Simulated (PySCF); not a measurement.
**C₃H₈FNSi: core binding energies at several levels of theory**

Aim: compute the core binding energies of C₃H₈FNSi (`C=N[Si@H](F)CC`) at several levels, and see how far they spread and what each costs.

Computed with PySCF 2.14.0, with density-fitted response routines of our own, on a single molecule in the gas phase. Atoms are numbered from 0 throughout.

### 1 The starting structure

14 atoms, charge 0, multiplicity 1; geometry from: PBE0-D3(BJ)/def2-SVP.

Bonds of the start (Å): C0–N1 1.26, N1–Si2 1.75, Si2–F3 1.63, Si2–C4 1.86, C4–C5 1.53, C0–H6 1.11, C0–H7 1.11, Si2–H8 1.50, C4–H9 1.10, C4–H10 1.10, C5–H11 1.10, C5–H12 1.10, C5–H13 1.10.

### 2 Core-electron binding energies: SCAN, X2C

Job settings and geometry (Å):

```
{"job": {"kind": "xps"}, "charge": 0, "multiplicity": 1}
C      2.369891    -0.554617    -0.384272
N      1.559589    -0.690224     0.573252
Si     0.526546     0.578852     1.187142
F      0.916712     0.779503     2.752219
C     -1.246290     0.032527     1.055032
C     -1.713272    -0.186537    -0.382526
H      2.537519     0.394756    -0.940414
H      2.980333    -1.409640    -0.731862
H      0.787702     1.884606     0.501793
H     -1.345533    -0.894521     1.645309
H     -1.871608     0.787522     1.562806
H     -1.116372    -0.965208    -0.882940
H     -1.627290     0.732269    -0.984936
H     -2.766378    -0.503982    -0.423042
```

Method: delta-SCF UKS SCAN, pcX-2 on the ionised atom, pcseg-1 elsewhere, spin-free X2C.

The run is started by

```console
$ OMP_NUM_THREADS=1 python probes_run.py task.json out
```

This one command runs all jobs of the session in turn.

Log:

```text
ground state, core basis on atom 0 (C), 159 functions
  cycle   1  E = -563.71931509  |g| = 7.10e-01
  cycle   2  E = -563.48332857  |g| = 1.26e+00
  cycle   3  E = -563.81771067  |g| = 2.19e-01
  cycle   4  E = -563.82873396  |g| = 6.17e-02
  cycle   5  E = -563.82944200  |g| = 3.17e-02
  cycle   6  E = -563.82962683  |g| = 6.80e-03
  cycle   7  E = -563.82963600  |g| = 1.66e-03
  cycle   8  E = -563.82963775  |g| = 8.56e-04
  cycle   9  E = -563.82963758  |g| = 1.67e-04
  E(ground) = -563.86645505 Eh
hole in C 1s of atom 0
  cycle   1  E = -552.51392244  |g| = 1.49e+00
  cycle   2  E = -550.67490038  |g| = 2.15e+00
  cycle   3  E = -552.77664198  |g| = 7.37e-01
  cycle   4  E = -552.97574040  |g| = 4.90e-01
  cycle   5  E = -553.06054234  |g| = 2.25e-01
  cycle   6  E = -553.08117073  |g| = 6.10e-02
  cycle   7  E = -553.08313155  |g| = 1.79e-02
  cycle   8  E = -553.08338604  |g| = 1.41e-02
  cycle   9  E = -553.08355897  |g| = 7.92e-03
  cycle  10  E = -553.08366324  |g| = 5.69e-03
  cycle  11  E = -553.08376948  |g| = 3.68e-03
  cycle  12  E = -553.08379021  |g| = 1.64e-03
  cycle  13  E = -553.08379226  |g| = 9.30e-04
  cycle  14  E = -553.08379224  |g| = 3.62e-04
  E(ion) = -553.11906848 Eh   <S^2> = 0.8463   hole on atom = 1.000   binding energy = 292.451 eV
ground state, core basis on atom 1 (N), 159 functions
  cycle   1  E = -563.84273270  |g| = 7.54e-02
  cycle   2  E = -563.84231711  |g| = 4.97e-02
  cycle   3  E = -563.84195483  |g| = 6.31e-02
  cycle   4  E = -563.84286560  |g| = 5.22e-03
  cycle   5  E = -563.84287300  |g| = 1.39e-03
  cycle   6  E = -563.84287399  |g| = 3.24e-04
  E(ground) = -563.87842790 Eh
hole in N 1s of atom 1
  cycle   1  E = -548.25850315  |g| = 1.86e+00
  cycle   2  E = -546.19630853  |g| = 2.39e+00
  cycle   3  E = -548.62842435  |g| = 7.70e-01
  cycle   4  E = -548.91186193  |g| = 3.83e-01
  cycle   5  E = -548.96170254  |g| = 1.60e-01
  cycle   6  E = -548.97191533  |g| = 3.97e-02
  cycle   7  E = -548.97263719  |g| = 1.53e-02
  cycle   8  E = -548.97275296  |g| = 6.65e-03
  cycle   9  E = -548.97277688  |g| = 3.15e-03
  cycle  10  E = -548.97278684  |g| = 1.14e-03
  cycle  11  E = -548.97278832  |g| = 4.52e-04
  E(ion) = -549.00723081 Eh   <S^2> = 0.7824   hole on atom = 1.000   binding energy = 404.666 eV
ground state, core basis on atom 2 (Si), 170 functions
  cycle   1  E = -563.93515713  |g| = 2.90e-01
  cycle   2  E = -563.93506469  |g| = 5.84e-02
  cycle   3  E = -563.93417839  |g| = 7.85e-02
  cycle   4  E = -563.93541496  |g| = 2.80e-02
  cycle   5  E = -563.93558495  |g| = 4.14e-03
  cycle   6  E = -563.93558819  |g| = 7.83e-04
  cycle   7  E = -563.93558903  |g| = 2.21e-04
  E(ground) = -563.93078547 Eh
hole in Si 1s of atom 2
  cycle   1  E = -494.97585677  |g| = 4.35e+00
  cycle   2  E = -494.85404490  |g| = 2.27e+00
  cycle   3  E = -495.45600214  |g| = 1.03e+00
  cycle   4  E = -495.95904304  |g| = 4.11e-01
  cycle   5  E = -496.00355726  |g| = 2.33e-01
  cycle   6  E = -496.02543979  |g| = 6.71e-02
  cycle   7  E = -496.02722936  |g| = 2.89e-02
  cycle   8  E = -496.02752360  |g| = 1.38e-02
  cycle   9  E = -496.02761330  |g| = 2.40e-03
  cycle  10  E = -496.02761498  |g| = 9.90e-04
  cycle  11  E = -496.02761659  |g| = 2.62e-04
  E(ion) = -496.03097541 Eh   <S^2> = 0.7521   hole on atom = 1.000   binding energy = 1847.648 eV
hole in Si 2p of atom 2
  cycle   1  E = -559.63811446  |g| = 1.24e+00
  cycle   2  E = -559.35851120  |g| = 1.26e+00
  cycle   3  E = -559.87111609  |g| = 4.14e-01
  cycle   4  E = -559.95241534  |g| = 1.28e-01
  cycle   5  E = -559.95629623  |g| = 7.36e-02
  cycle   6  E = -559.95831019  |g| = 2.69e-02
  cycle   7  E = -559.95863232  |g| = 9.21e-03
  cycle   8  E = -559.95866058  |g| = 4.79e-03
  cycle   9  E = -559.95867253  |g| = 6.38e-04
  cycle  10  E = -559.95867327  |g| = 2.72e-04
  E(ion) = -559.96443989 Eh   <S^2> = 0.7514   hole on atom = 1.003   binding energy = 107.930 eV
  2p3/2 = 107.673 eV   2p1/2 = 108.300 eV
ground state, core basis on atom 3 (F), 159 functions
  cycle   1  E = -563.87351826  |g| = 1.26e-01
  cycle   2  E = -563.87274479  |g| = 9.63e-02
  cycle   3  E = -563.87342628  |g| = 6.77e-02
  cycle   4  E = -563.87401857  |g| = 6.86e-03
  cycle   5  E = -563.87403190  |g| = 2.07e-03
  cycle   6  E = -563.87403355  |g| = 5.83e-04
  cycle   7  E = -563.87403230  |g| = 1.39e-04
  E(ground) = -563.91260044 Eh
hole in F 1s of atom 3
  cycle   1  E = -537.54235624  |g| = 2.58e+00
  cycle   2  E = -537.51395291  |g| = 2.11e+00
  cycle   3  E = -538.40038771  |g| = 3.17e-01
  cycle   4  E = -538.40637604  |g| = 2.37e-01
  cycle   5  E = -538.43622905  |g| = 6.62e-02
  cycle   6  E = -538.43777255  |g| = 3.52e-02
  cycle   7  E = -538.43837027  |g| = 3.33e-03
  cycle   8  E = -538.43837575  |g| = 1.29e-03
  cycle   9  E = -538.43837615  |g| = 5.85e-04
  cycle  10  E = -538.43837627  |g| = 2.07e-04
  E(ion) = -538.48255694 Eh   <S^2> = 0.7565   hole on atom = 1.000   binding energy = 691.987 eV
ground state, core basis on atom 4 (C), 159 functions
  cycle   1  E = -563.82676208  |g| = 1.21e-01
  cycle   2  E = -563.82283518  |g| = 1.90e-01
  cycle   3  E = -563.82848218  |g| = 1.64e-02
  cycle   4  E = -563.82850779  |g| = 9.79e-03
  cycle   5  E = -563.82852867  |g| = 2.47e-03
  cycle   6  E = -563.82853041  |g| = 6.14e-04
  cycle   7  E = -563.82852930  |g| = 6.75e-05
  E(ground) = -563.86542142 Eh
hole in C 1s of atom 4
  cycle   1  E = -552.58547930  |g| = 1.51e+00
  cycle   2  E = -551.89434444  |g| = 1.83e+00
  cycle   3  E = -553.10702993  |g| = 3.50e-01
  cycle   4  E = -553.14355327  |g| = 1.92e-01
  cycle   5  E = -553.15564308  |g| = 6.63e-02
  cycle   6  E = -553.15689547  |g| = 2.58e-02
  cycle   7  E = -553.15715573  |g| = 1.16e-02
  cycle   8  E = -553.15720642  |g| = 5.84e-03
  cycle   9  E = -553.15722470  |g| = 1.19e-03
  cycle  10  E = -553.15722603  |g| = 5.54e-04
  cycle  11  E = -553.15722591  |g| = 2.32e-04
  E(ion) = -553.19356267 Eh   <S^2> = 0.7679   hole on atom = 1.000   binding energy = 290.396 eV
ground state, core basis on atom 5 (C), 159 functions
  cycle   1  E = -563.82689535  |g| = 5.72e-02
  cycle   2  E = -563.82685425  |g| = 2.01e-02
  cycle   3  E = -563.82684063  |g| = 2.13e-02
  cycle   4  E = -563.82694659  |g| = 4.60e-03
  cycle   5  E = -563.82695228  |g| = 3.52e-04
  E(ground) = -563.86370120 Eh
hole in C 1s of atom 5
  cycle   1  E = -552.57815728  |g| = 1.50e+00
  cycle   2  E = -551.97435856  |g| = 1.76e+00
  cycle   3  E = -553.09437209  |g| = 3.22e-01
  cycle   4  E = -553.12764714  |g| = 1.45e-01
  cycle   5  E = -553.13362263  |g| = 7.31e-02
  cycle   6  E = -553.13552293  |g| = 2.39e-02
  cycle   7  E = -553.13574259  |g| = 1.28e-02
  cycle   8  E = -553.13581111  |g| = 4.02e-03
  cycle   9  E = -553.13582114  |g| = 1.53e-03
  cycle  10  E = -553.13582270  |g| = 6.97e-04
  cycle  11  E = -553.13582234  |g| = 2.46e-04
  E(ion) = -553.17192416 Eh   <S^2> = 0.7686   hole on atom = 1.000   binding energy = 290.938 eV
```

Wall time 28 s (1 thread of AMD EPYC 9R45, shared host); peak memory 0.6 GiB.

The holes in one table. −ε is the ground-state orbital energy:

| hole | stands for | environment | ΔSCF (eV; 2p as the shell's mean) | −ε (eV) | ⟨S²⟩ |
| --- | --- | --- | --- | --- | --- |
| C1s on C0 | C0 | C=N carbon | 292.45 | 275.6 | 0.846 |
| N1s on N1 | N1 | imine nitrogen | 404.67 | 385.9 | 0.782 |
| Si1s on Si2 | Si2 | silicon bonded to C, F, N, H | 1847.65 | 1794.3 | 0.752 |
| Si2p on Si2 | Si2 | silicon bonded to C, F, N, H | 107.88 | 97.0 | 0.751 |
| F1s on F3 | F3 | fluorine bonded to Si | 691.99 | 666.1 | 0.757 |
| C1s on C4 | C4 | sp3 CH2 bonded to Si | 290.40 | 273.6 | 0.768 |
| C1s on C5 | C5 | methyl carbon | 290.94 | 273.7 | 0.769 |

With the spin-orbit splitting: Si2 2p3/2 107.67, 2p1/2 108.30 eV. The table gives each 2p level as the mean over the whole 2p shell (two parts 2p3/2, one part 2p1/2), which differs a little from the single hole in the log.

### 3 X-ray photoelectron lines: B3LYP, X2C

Settings changed since step 2:

```diff
@@ -1,2 +1,2 @@
-{"job": {"kind": "xps"}, "charge": 0, "multiplicity": 1}
+{"job": {"kind": "xps", "xc": "B3LYP"}, "charge": 0, "multiplicity": 1}
 C      2.369891    -0.554617    -0.384272
```

With the program's defaults for keys left out, this is: delta-SCF UKS B3LYP, pcX-2 on the ionised atom, pcseg-1 elsewhere, spin-free X2C.

Log:

```text
ground state, core basis on atom 0 (C), 159 functions
  cycle   1  E = -563.88451999  |g| = 6.51e-01
  cycle   2  E = -563.73806198  |g| = 1.09e+00
  cycle   3  E = -563.96992631  |g| = 1.38e-01
  cycle   4  E = -563.97389750  |g| = 5.27e-02
  cycle   5  E = -563.97444204  |g| = 1.80e-02
  cycle   6  E = -563.97450351  |g| = 3.39e-03
  cycle   7  E = -563.97450710  |g| = 6.18e-04
  cycle   8  E = -563.97450614  |g| = 2.20e-04
  E(ground) = -563.97489957 Eh
hole in C 1s of atom 0
  cycle   1  E = -552.66310178  |g| = 1.50e+00
  cycle   2  E = -550.95485049  |g| = 2.11e+00
  cycle   3  E = -552.95980018  |g| = 6.88e-01
  cycle   4  E = -553.14780517  |g| = 4.08e-01
  cycle   5  E = -553.20707023  |g| = 1.78e-01
  cycle   6  E = -553.21955364  |g| = 4.59e-02
  cycle   7  E = -553.22059137  |g| = 1.30e-02
  cycle   8  E = -553.22071198  |g| = 5.85e-03
  cycle   9  E = -553.22074209  |g| = 3.18e-03
  cycle  10  E = -553.22075888  |g| = 1.79e-03
  cycle  11  E = -553.22076926  |g| = 7.99e-04
  cycle  12  E = -553.22077193  |g| = 3.17e-04
  E(ion) = -553.22118877 Eh   <S^2> = 0.7822   hole on atom = 1.000   binding energy = 292.623 eV
ground state, core basis on atom 1 (N), 159 functions
  cycle   1  E = -563.98592079  |g| = 5.60e-02
  cycle   2  E = -563.98549076  |g| = 5.16e-02
  cycle   3  E = -563.98580148  |g| = 3.48e-02
  cycle   4  E = -563.98606041  |g| = 1.64e-03
  cycle   5  E = -563.98606109  |g| = 3.46e-04
  E(ground) = -563.98652199 Eh
hole in N 1s of atom 1
  cycle   1  E = -548.41101832  |g| = 1.87e+00
  cycle   2  E = -546.57981736  |g| = 2.36e+00
  cycle   3  E = -548.85674529  |g| = 6.72e-01
  cycle   4  E = -549.07334513  |g| = 3.22e-01
  cycle   5  E = -549.11178383  |g| = 1.11e-01
  cycle   6  E = -549.11676687  |g| = 1.65e-02
  cycle   7  E = -549.11689458  |g| = 7.73e-03
  cycle   8  E = -549.11692904  |g| = 2.68e-03
  cycle   9  E = -549.11693515  |g| = 1.68e-03
  cycle  10  E = -549.11693924  |g| = 6.47e-04
  cycle  11  E = -549.11693994  |g| = 2.37e-04
  E(ion) = -549.11740084 Eh   <S^2> = 0.7672   hole on atom = 1.000   binding energy = 404.609 eV
ground state, core basis on atom 2 (Si), 170 functions
  cycle   1  E = -564.05229028  |g| = 1.70e-01
  cycle   2  E = -564.05236265  |g| = 5.57e-02
  cycle   3  E = -564.05239699  |g| = 4.47e-02
  cycle   4  E = -564.05272164  |g| = 1.79e-02
  cycle   5  E = -564.05278962  |g| = 3.02e-03
  cycle   6  E = -564.05279168  |g| = 4.48e-04
  E(ground) = -564.05267894 Eh
hole in Si 1s of atom 2
  cycle   1  E = -495.13154656  |g| = 4.39e+00
  cycle   2  E = -495.29222264  |g| = 2.12e+00
  cycle   3  E = -495.86090494  |g| = 8.32e-01
  cycle   4  E = -496.15689207  |g| = 3.30e-01
  cycle   5  E = -496.19288589  |g| = 1.32e-01
  cycle   6  E = -496.19938478  |g| = 3.39e-02
  cycle   7  E = -496.19985773  |g| = 1.22e-02
  cycle   8  E = -496.19991745  |g| = 4.72e-03
  cycle   9  E = -496.19992729  |g| = 4.20e-04
  E(ion) = -496.19981041 Eh   <S^2> = 0.7517   hole on atom = 1.000   binding energy = 1846.371 eV
hole in Si 2p of atom 2
  cycle   1  E = -559.76336035  |g| = 1.23e+00
  cycle   2  E = -559.66041371  |g| = 1.11e+00
  cycle   3  E = -560.03878952  |g| = 3.17e-01
  cycle   4  E = -560.08254289  |g| = 9.45e-02
  cycle   5  E = -560.08490750  |g| = 4.48e-02
  cycle   6  E = -560.08566853  |g| = 1.33e-02
  cycle   7  E = -560.08575153  |g| = 3.31e-03
  cycle   8  E = -560.08575607  |g| = 8.70e-04
  cycle   9  E = -560.08575719  |g| = 1.98e-04
  E(ion) = -560.08564529 Eh   <S^2> = 0.7517   hole on atom = 1.002   binding energy = 107.948 eV
  2p3/2 = 107.688 eV   2p1/2 = 108.311 eV
ground state, core basis on atom 3 (F), 159 functions
  cycle   1  E = -564.02468131  |g| = 8.66e-02
  cycle   2  E = -564.02445387  |g| = 5.82e-02
  cycle   3  E = -564.02473175  |g| = 3.93e-02
  cycle   4  E = -564.02494119  |g| = 3.93e-03
  cycle   5  E = -564.02494637  |g| = 1.10e-03
  cycle   6  E = -564.02494625  |g| = 2.65e-04
  E(ground) = -564.02444518 Eh
hole in F 1s of atom 3
  cycle   1  E = -537.70288065  |g| = 2.60e+00
  cycle   2  E = -537.76926673  |g| = 2.07e+00
  cycle   3  E = -538.58685352  |g| = 2.53e-01
  cycle   4  E = -538.59534665  |g| = 1.40e-01
  cycle   5  E = -538.60546614  |g| = 2.76e-02
  cycle   6  E = -538.60568898  |g| = 1.58e-02
  cycle   7  E = -538.60580338  |g| = 1.35e-03
  cycle   8  E = -538.60580389  |g| = 6.04e-04
  cycle   9  E = -538.60580432  |g| = 2.21e-04
  E(ion) = -538.60494458 Eh   <S^2> = 0.7544   hole on atom = 1.000   binding energy = 691.700 eV
ground state, core basis on atom 4 (C), 159 functions
  cycle   1  E = -563.97193703  |g| = 8.18e-02
  cycle   2  E = -563.97069054  |g| = 1.13e-01
  cycle   3  E = -563.97272192  |g| = 1.03e-02
  cycle   4  E = -563.97273694  |g| = 3.90e-03
  cycle   5  E = -563.97273992  |g| = 9.19e-04
  cycle   6  E = -563.97273939  |g| = 1.93e-04
  E(ground) = -563.97311611 Eh
hole in C 1s of atom 4
  cycle   1  E = -552.73378189  |g| = 1.52e+00
  cycle   2  E = -552.20401359  |g| = 1.75e+00
  cycle   3  E = -553.26706467  |g| = 2.75e-01
  cycle   4  E = -553.29279917  |g| = 1.18e-01
  cycle   5  E = -553.29742091  |g| = 3.62e-02
  cycle   6  E = -553.29785001  |g| = 1.08e-02
  cycle   7  E = -553.29790136  |g| = 3.66e-03
  cycle   8  E = -553.29790699  |g| = 1.87e-03
  cycle   9  E = -553.29790917  |g| = 5.89e-04
  cycle  10  E = -553.29790984  |g| = 1.54e-04
  E(ion) = -553.29835374 Eh   <S^2> = 0.7598   hole on atom = 1.000   binding energy = 290.475 eV
ground state, core basis on atom 5 (C), 159 functions
  cycle   1  E = -563.97159661  |g| = 4.27e-02
  cycle   2  E = -563.97157821  |g| = 1.70e-02
  cycle   3  E = -563.97159622  |g| = 1.44e-02
  cycle   4  E = -563.97164041  |g| = 2.53e-03
  cycle   5  E = -563.97164246  |g| = 3.63e-04
  E(ground) = -563.97211022 Eh
hole in C 1s of atom 5
  cycle   1  E = -552.72556728  |g| = 1.51e+00
  cycle   2  E = -552.30318012  |g| = 1.67e+00
  cycle   3  E = -553.25068352  |g| = 2.50e-01
  cycle   4  E = -553.27409020  |g| = 6.54e-02
  cycle   5  E = -553.27527490  |g| = 3.15e-02
  cycle   6  E = -553.27560319  |g| = 4.98e-03
  cycle   7  E = -553.27561403  |g| = 3.05e-03
  cycle   8  E = -553.27561947  |g| = 1.54e-03
  cycle   9  E = -553.27562004  |g| = 7.44e-04
  cycle  10  E = -553.27562044  |g| = 1.54e-04
  E(ion) = -553.27607179 Eh   <S^2> = 0.7599   hole on atom = 1.000   binding energy = 291.054 eV
```

Wall time 33 s (1 thread of AMD EPYC 9R45, shared host); peak memory 0.73 GiB.

The holes in one table. −ε is the ground-state orbital energy:

| hole | stands for | environment | ΔSCF (eV; 2p as the shell's mean) | −ε (eV) | ⟨S²⟩ |
| --- | --- | --- | --- | --- | --- |
| C1s on C0 | C0 | C=N carbon | 292.62 | 278.9 | 0.782 |
| N1s on N1 | N1 | imine nitrogen | 404.61 | 389.7 | 0.767 |
| Si1s on Si2 | Si2 | silicon bonded to C, F, N, H | 1846.37 | 1803.8 | 0.752 |
| Si2p on Si2 | Si2 | silicon bonded to C, F, N, H | 107.90 | 99.6 | 0.752 |
| F1s on F3 | F3 | fluorine bonded to Si | 691.70 | 671.6 | 0.754 |
| C1s on C4 | C4 | sp3 CH2 bonded to Si | 290.48 | 276.9 | 0.760 |
| C1s on C5 | C5 | methyl carbon | 291.05 | 277.1 | 0.760 |

With the spin-orbit splitting: Si2 2p3/2 107.69, 2p1/2 108.31 eV. The table gives each 2p level as the mean over the whole 2p shell (two parts 2p3/2, one part 2p1/2), which differs a little from the single hole in the log.

[end of part 1 of 4]
